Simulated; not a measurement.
# Ca2GePd3: one candidate structure

Where does Ca2GePd3 go from the start given, MAX phase (312) type (P6_3/mmc, No. 194)?

Computed with an electronic-structure code (DFT PBE, scalar-relativistic, plane waves, PAW, unless a step's input says otherwise).

## Step 1: The structure to begin with

Symmetry: P6_3/mmc, No. 194, hexagonal system. Conventional cell: a = 3.550 Å, b = 3.550 Å, c = 20.467 Å, α = 90.00°, β = 90.00°, γ = 120.00°. Ca (site symmetry 3m) has 6 Pd at 2.42 to 2.52 Å as nearest neighbours. Ge (site symmetry -6m2) has 6 Pd at 3.12 Å and 6 Ge at 3.55 Å as nearest neighbours. Pd (site symmetry -3m) has 6 Ca at 2.52 Å as nearest neighbours. Pd (site symmetry 3m) is surrounded by 3 Ca at 2.42 Å.

Coordinates:

```cif
data_structure
_symmetry_space_group_name_H-M 'P 1'
_symmetry_Int_Tables_number 1
_cell_length_a 3.5499
_cell_length_b 3.5499
_cell_length_c 20.4666
_cell_angle_alpha 90.000
_cell_angle_beta 90.000
_cell_angle_gamma 120.000
_cell_volume 223.36
loop_
_atom_site_label
_atom_site_type_symbol
_atom_site_fract_x
_atom_site_fract_y
_atom_site_fract_z
_atom_site_occupancy
Ca1 Ca 0.33333 0.66667 0.92800 1
Ca2 Ca 0.66667 0.33333 0.42800 1
Ca3 Ca 0.66667 0.33333 0.07200 1
Ca4 Ca 0.33333 0.66667 0.57200 1
Ge1 Ge 0.00000 0.00000 0.25000 1
Ge2 Ge 0.00000 0.00000 0.75000 1
Pd1 Pd 0.00000 0.00000 0.50000 1
Pd2 Pd 0.00000 0.00000 0.00000 1
Pd3 Pd 0.33333 0.66667 0.36500 1
Pd4 Pd 0.66667 0.33333 0.86500 1
Pd5 Pd 0.66667 0.33333 0.63500 1
Pd6 Pd 0.33333 0.66667 0.13500 1
```

## Step 2: Quick check of gap, pressure and forces

The input, input.yaml:

```yaml
crystal:
  lattice:
    - [3.549862075, 0.0, 0.0]
    - [-1.7749310375, 3.0742707368, 0.0]
    - [0.0, 0.0, 20.4666315072]
  atoms:
    - { symbol: Ca, position: [0.3333333333, 0.6666666667, 0.928] }
    - { symbol: Ca, position: [0.6666666667, 0.3333333333, 0.428] }
    - { symbol: Ca, position: [0.6666666667, 0.3333333333, 0.072] }
    - { symbol: Ca, position: [0.3333333333, 0.6666666667, 0.572] }
    - { symbol: Ge, position: [0.0, 0.0, 0.25] }
    - { symbol: Ge, position: [0.0, 0.0, 0.75] }
    - { symbol: Pd, position: [0.0, 0.0, 0.5] }
    - { symbol: Pd, position: [0.0, 0.0, 0.0] }
    - { symbol: Pd, position: [0.3333333333, 0.6666666667, 0.365] }
    - { symbol: Pd, position: [0.6666666667, 0.3333333333, 0.865] }
    - { symbol: Pd, position: [0.6666666667, 0.3333333333, 0.635] }
    - { symbol: Pd, position: [0.3333333333, 0.6666666667, 0.135] }
basis:
  ecutwfc: 420
kpoints:
  mp_grid: { grid: [6, 6, 1] }
hamiltonian:
  xc: pbe
scf:
  occupations: { method: gaussian, width: 0.1 }
  lower_state_search: "off"
output:
  forces: true
  stress: true
  eigenvalues: true
```

Command:

```console
$ dft run input.yaml --threads 1 --pin off --max-ram 2560MiB --backend cpu --events-out ev --progress --plain --runs-dir out
```

Output:

```text
Warning: RAYON_NUM_THREADS=1 ignored (pool sized by the plan → 1); use --threads N
Engine: dft, aarch64-unknown-linux-gnu
Pseudopotentials: kind: paw
Pseudopotential: Ca, paw, valence charge 10, recommended cutoff 420 eV (normal), Ca.paw
Pseudopotential: Ge, paw, valence charge 14, recommended cutoff 420 eV (normal), Ge.paw
Pseudopotential: Pd, paw, valence charge 18, recommended cutoff 420 eV (normal), Pd.paw
Functional definition: PBE
  parameter kappa = 0.804
  parameter beta = 0.06672455060314922
  exchange = pbe_x(kappa = kappa, mu = beta*pi^2/3)
  correlation = pbe_c(beta = beta)
Crystal: 12 atoms, lattice volume = 223.357 Å³
Basis set: ecut = 420 eV, 4335 PW (Γ), exchange–correlation on 48×48×288 points (8 copies of the dense FFT grid, shifted against one another)
Bands: 106, of which v1, the nominal top of the filled ones, is band 88 counted from 1 (87 counted from 0)
Symmetry: 24 space group operations
Space group: P63/mmc (ITA 194), of the structure as read, at distance tolerance 6.1e-5 Å
k-points: 7 of 36
Non-local potential: Ca, projectors of the file, l = 0: 3, l = 1: 2, l = 2: 2
Non-local potential: Ge, projectors of the file, l = 0: 2, l = 1: 2, l = 2: 3, l = 3: 1
Non-local potential: Pd, projectors of the file, l = 0: 2, l = 1: 2, l = 2: 2, l = 3: 1
PAW form: soft (Blöchl's): semilocal exchange-correlation on the pseudo side does not see the compensation charge
PAW one-centre angular grid: Ca, 110 points (default); XC on 64 Gauss nodes
PAW one-centre angular grid: Ge, 590 points (default); XC on 64 Gauss nodes
PAW one-centre angular grid: Pd, 590 points (default); XC on 64 Gauss nodes
Initial density: superposition of atomic densities (neutral atoms: chi_scale 0, normalization atom), corrected by the library's trained network
Initial wavefunctions: pseudopotential atomic-orbital guess
Functional: x = pbe(κ = 0.804, μ = 0.2195149727645171), c = pbe(β = 0.06672455060314922)
SCF iter   1: F=—  HF=-57687.250961 eV  |F-HF|=—  |Δ(HF+E_count)|=         —  Δρ=4.38e-3  dr2=9.13e-2  ethr=1.77e-3  ⟨swp⟩=6.9  Hψ=2885  notcnv=0  defer=6
preconditioner: auto → Kerker (q_TF=auto, 2.622 Å⁻¹)  [metal: Δε(μ)=0.015 eV  Ē_g=13.352 eV  σ=0.100 eV  W_gap=0.09  n_scr=82 (ndim 8)  ℏωp=27.2 eV  f_vac=0.000  D(μ)=4.31/eV (n_scr^D=12)]
SCF iter   2: F=—  HF=-57687.249910 eV  |F-HF|=—  |Δ(HF+E_count)|=   1.05e-3  Δρ=2.83e-3  dr2=4.73e-2  ethr=5.18e-5  ⟨swp⟩=1.6  Hψ=872  notcnv=0  defer=12
SCF iter   3: F=—  HF=-57687.244821 eV  |F-HF|=—  |Δ(HF+E_count)|=   5.09e-3  Δρ=1.53e-3  dr2=1.54e-2  ethr=2.69e-5  ⟨swp⟩=1.7  Hψ=680  notcnv=0  defer=12
SCF iter   4: F=—  HF=-57687.242533 eV  |F-HF|=—  |Δ(HF+E_count)|=   2.29e-3  Δρ=8.05e-4  dr2=2.89e-3  ethr=8.74e-6  ⟨swp⟩=2.0  Hψ=916  notcnv=0  defer=12
SCF iter   5: F=—  HF=-57687.242141 eV  |F-HF|=—  |Δ(HF+E_count)|=   3.92e-4  Δρ=2.79e-4  dr2=2.17e-4  ethr=1.64e-6  ⟨swp⟩=2.0  Hψ=892  notcnv=0  defer=12
SCF iter   6: F=—  HF=-57687.242109 eV  |F-HF|=—  |Δ(HF+E_count)|=   3.21e-5  Δρ=1.13e-4  dr2=7.73e-5  ethr=1.23e-7  ⟨swp⟩=2.3  Hψ=1170  notcnv=0  defer=12
SCF iter   7: F=—  HF=-57687.242349 eV  |F-HF|=—  |Δ(HF+E_count)|=   2.40e-4  Δρ=4.47e-5  dr2=1.45e-5  ethr=4.39e-8  ⟨swp⟩=1.9  Hψ=721  notcnv=0  defer=12
SCF iter   8: F=—  HF=-57687.242348 eV  |F-HF|=—  |Δ(HF+E_count)|=   1.07e-6  Δρ=1.20e-5  dr2=2.21e-6  ethr=8.21e-9  ⟨swp⟩=2.0  Hψ=842  notcnv=0  defer=12
SCF iter   9: F=—  HF=-57687.242348 eV  |F-HF|=—  |Δ(HF+E_count)|=   1.11e-7  Δρ=6.45e-6  dr2=6.19e-7  ethr=1.25e-9  ⟨swp⟩=1.1  Hψ=667  notcnv=0  defer=12
SCF iter  10: F=-57687.242348 eV  HF=-57687.242348 eV  |F-HF|=4.56e-8  |Δ(HF+E_count)|=   4.32e-8  Δρ=2.76e-6  dr2=1.69e-8  ethr=5.68e-11  ⟨swp⟩=8.0  Hψ=3574  notcnv=0
SCF 1 converged in 10 iterations: F = -57687.242348 eV  dr2 = 1.69e-8
SCF converged after 10 iterations
Free energy (F): -57687.242348 eV
Harris-Foulkes:  -57687.242348 eV  (|F-HF|=4.56e-8)
Internal energy: -57687.221568 eV  (E = F + TS)
E sigma→0 (E₀):  -57687.231958 eV
Entropy (-TS):   -0.020779 eV (-1.732 meV/atom)
Fermi energy:    13.607272 eV
--- Per-component energies (eV) ---
  E_band       = -1982.216220
  E_kinetic    = 4498.819087
  E_local      = -22676.096132  (includes V_loc(G=0)·N_el)
  E_nonlocal   = 2402.715872
  E_hartree    = 9387.058020
  E_xc         = -1728.622046
  E_vxc        = -2105.370430  (∫ρ·V_xc dr)
  E_paw        = -29985.134171  (= ΣΔE_a)
  E_vpaw       = -2876.395503  (= ΣTr[D̂ρ^β])
  E_aug_tail   = 0.001779  (compensation charges beyond the density's cutoff)
  E_ewald      = -19585.963978
  E_smearing   = -0.020779  (= −TS)
  E_closure    = -0.000000  (closes the sum)
  Σ components = -57687.242348   (vs F -57687.242348, Δ=0.00e0)
--- Forces (eV/Å), atoms counted from 1 ---
  atom   1  Ca     0.00000000    -0.00000000    -0.29257633
  atom   2  Ca    -0.00000000     0.00000000    -0.29257633
  atom   3  Ca     0.00000000     0.00000000     0.29257633
  atom   4  Ca    -0.00000000    -0.00000000     0.29257633
  atom   5  Ge     0.00000000    -0.00000000     0.00000000
  atom   6  Ge     0.00000000     0.00000000    -0.00000000
  atom   7  Pd     0.00000000     0.00000000    -0.00000000
  atom   8  Pd     0.00000000     0.00000000     0.00000000
  atom   9  Pd     0.00000000     0.00000000    -3.98899442
  atom  10  Pd    -0.00000000    -0.00000000    -3.98899442
  atom  11  Pd    -0.00000000    -0.00000000     3.98899442
  atom  12  Pd     0.00000000     0.00000000     3.98899442
  max |Σ_I F_I| component: 4.05e-17 eV/Å
--- Stress (GPa, compression-positive) ---
       25.926484       0.000000       0.000000
       -0.000000      25.926484      -0.000000
        0.000000      -0.000000      18.899577
  P = ⅓ Tr σ = 23.5842 GPa (235.842 kbar)
--- Band table (eV; the first three rows and the last of 7) ---
  k-point 0: bands = ["-71.1801", "-71.1801", "-70.6398", "-70.6398", "-70.6398", "-70.6398", "-37.0163", "-37.0163", "-36.9856", "-36.9856", "-36.9856", "-36.9856", "-36.4578", "-36.4577", "-36.4572", "-36.4571", "-36.4439", "-36.4439", "-36.4439", "-36.4439", "-36.4439", "-36.4439", "-36.4439", "-36.4439", "-26.0324", "-26.0324", "-25.9898", "-25.9898", "-11.1251", "-11.1251", "-11.1251", "-11.1251", "-11.0703", "-11.0703", "-11.0703", "-11.0703", "-11.0643", "-11.0643", "-7.4572", "-7.4572", "-7.2312", "-7.2312", "-7.2312", "-7.2312", "-7.1961", "-7.1960", "-7.1521", "-7.1521", "-7.1521", "-7.1521", "4.3809", "4.3896", "8.2986", "8.7300", "9.2135", "9.3249", "9.3634", "9.5585", "9.5585", "9.5627", "9.5627", "9.5791", "9.5791", "9.5816", "9.5816", "9.9525", "10.0529", "10.1166", "10.2495", "10.4868", "10.4868", "10.5003", "10.5003", "10.6532", "10.6532", "10.6843", "10.6843", "10.7263", "10.7263", "10.7408", "10.7408", "10.7535", "11.2617", "11.2617", "11.2906", "11.2906", "11.3467", "12.5803", "14.8773", "16.1111", "16.9365", "17.2471", "17.2471", "17.4559", "17.4559", "17.9039", "17.9039", "17.9510", "18.2053", "18.2053", "18.8400", "19.0233", "19.0233", "19.0882", "19.0882", "19.4367"]
  k-point 1: bands = ["-71.1799", "-71.1799", "-70.6396", "-70.6396", "-70.6396", "-70.6396", "-37.0147", "-37.0147", "-36.9915", "-36.9915", "-36.9869", "-36.9869", "-36.4572", "-36.4571", "-36.4567", "-36.4566", "-36.4489", "-36.4489", "-36.4489", "-36.4489", "-36.4451", "-36.4451", "-36.4451", "-36.4451", "-26.0175", "-26.0175", "-25.9857", "-25.9857", "-11.1254", "-11.1254", "-11.1210", "-11.1210", "-11.0721", "-11.0721", "-11.0707", "-11.0707", "-11.0620", "-11.0620", "-7.4325", "-7.4324", "-7.3112", "-7.3111", "-7.2425", "-7.2425", "-7.2410", "-7.2410", "-7.1871", "-7.1871", "-7.1761", "-7.1760", "4.7336", "4.7381", "8.8440", "9.1356", "9.1833", "9.2102", "9.3414", "9.4864", "9.4903", "9.6512", "9.6592", "9.6971", "9.8212", "9.8220", "9.8442", "10.1011", "10.1711", "10.3117", "10.3123", "10.3733", "10.5022", "10.5866", "10.5915", "10.6342", "10.7328", "10.7434", "10.7536", "10.7924", "10.7941", "10.9454", "10.9957", "10.9995", "11.0058", "11.1806", "11.2244", "12.0389", "12.0875", "13.6089", "14.4266", "15.2382", "15.9850", "16.0562", "16.7968", "16.9931", "17.0967", "17.2845", "17.5546", "17.6970", "17.9439", "18.1747", "18.2004", "18.2614", "18.7293", "18.9202", "19.0619", "19.0921"]
  k-point 2: bands = ["-71.1794", "-71.1794", "-70.6391", "-70.6391", "-70.6391", "-70.6391", "-37.0116", "-37.0116", "-37.0030", "-37.0030", "-36.9895", "-36.9895", "-36.4623", "-36.4623", "-36.4621", "-36.4620", "-36.4526", "-36.4525", "-36.4525", "-36.4524", "-36.4476", "-36.4476", "-36.4476", "-36.4476", "-25.9891", "-25.9891", "-25.9765", "-25.9765", "-11.1263", "-11.1263", "-11.1130", "-11.1130", "-11.0757", "-11.0757", "-11.0716", "-11.0716", "-11.0572", "-11.0572", "-7.4853", "-7.4853", "-7.4293", "-7.4293", "-7.3040", "-7.3039", "-7.2628", "-7.2628", "-7.2256", "-7.2256", "-7.2139", "-7.2138", "5.6646", "5.6655", "8.7267", "8.7299", "9.5664", "9.5778", "9.7949", "9.8611", "9.8757", "9.8868", "9.8946", "9.8991", "10.0529", "10.1049", "10.1748", "10.3191", "10.3279", "10.3930", "10.4340", "10.5329", "10.6728", "10.8186", "10.8769", "10.9917", "11.0256", "11.0582", "11.1430", "11.2050", "11.2092", "11.2240", "11.2341", "11.2641", "11.2791", "11.6270", "12.0052", "12.3467", "12.8219", "13.0418", "13.8512", "14.5233", "14.5477", "15.5778", "15.9172", "16.0449", "16.3697", "16.4405", "16.5166", "16.8597", "17.0583", "17.6338", "17.6757", "17.7692", "18.0577", "18.4843", "18.6142", "18.7644"]
  k-point 6: bands = ["-71.1791", "-71.1791", "-70.6388", "-70.6388", "-70.6388", "-70.6388", "-37.0091", "-37.0091", "-37.0016", "-37.0016", "-37.0016", "-37.0016", "-36.4632", "-36.4632", "-36.4631", "-36.4631", "-36.4564", "-36.4564", "-36.4563", "-36.4563", "-36.4513", "-36.4513", "-36.4512", "-36.4512", "-25.9687", "-25.9687", "-25.9687", "-25.9687", "-11.1168", "-11.1168", "-11.1165", "-11.1165", "-11.0754", "-11.0754", "-11.0753", "-11.0753", "-11.0542", "-11.0542", "-7.4696", "-7.4696", "-7.4142", "-7.4142", "-7.4142", "-7.4142", "-7.3636", "-7.3636", "-7.2533", "-7.2533", "-7.2533", "-7.2533", "6.7318", "6.7327", "9.4688", "9.4688", "9.5204", "9.5265", "9.5265", "9.5876", "10.0425", "10.0437", "10.0437", "10.1311", "10.1311", "10.2510", "10.2510", "10.2700", "10.3767", "10.5895", "10.5895", "10.6501", "10.7063", "10.7063", "10.9026", "11.1562", "11.1562", "11.1666", "11.2175", "11.2305", "11.2305", "11.2696", "11.2696", "11.3455", "12.2652", "12.2652", "13.1023", "13.1023", "13.4271", "13.6350", "14.2217", "14.5248", "14.5739", "14.5739", "15.1992", "15.1992", "15.2700", "15.2700", "15.7681", "15.7681", "15.9165", "16.3643", "16.7164", "17.3414", "17.3414", "17.4461", "17.8717", "18.5438"]
```

Run time: 11 s. Hardware: 1 thread of Arm Neoverse V1, shared host; peak memory 0.53 GiB.

From the probe: pressure 23.6 GPa, largest force 3.99 eV/Å, gap on this mesh none (metal). Stress or forces are large, so a loose relaxation on a coarse mesh comes first.

(Part 1 of 3 ends here.)
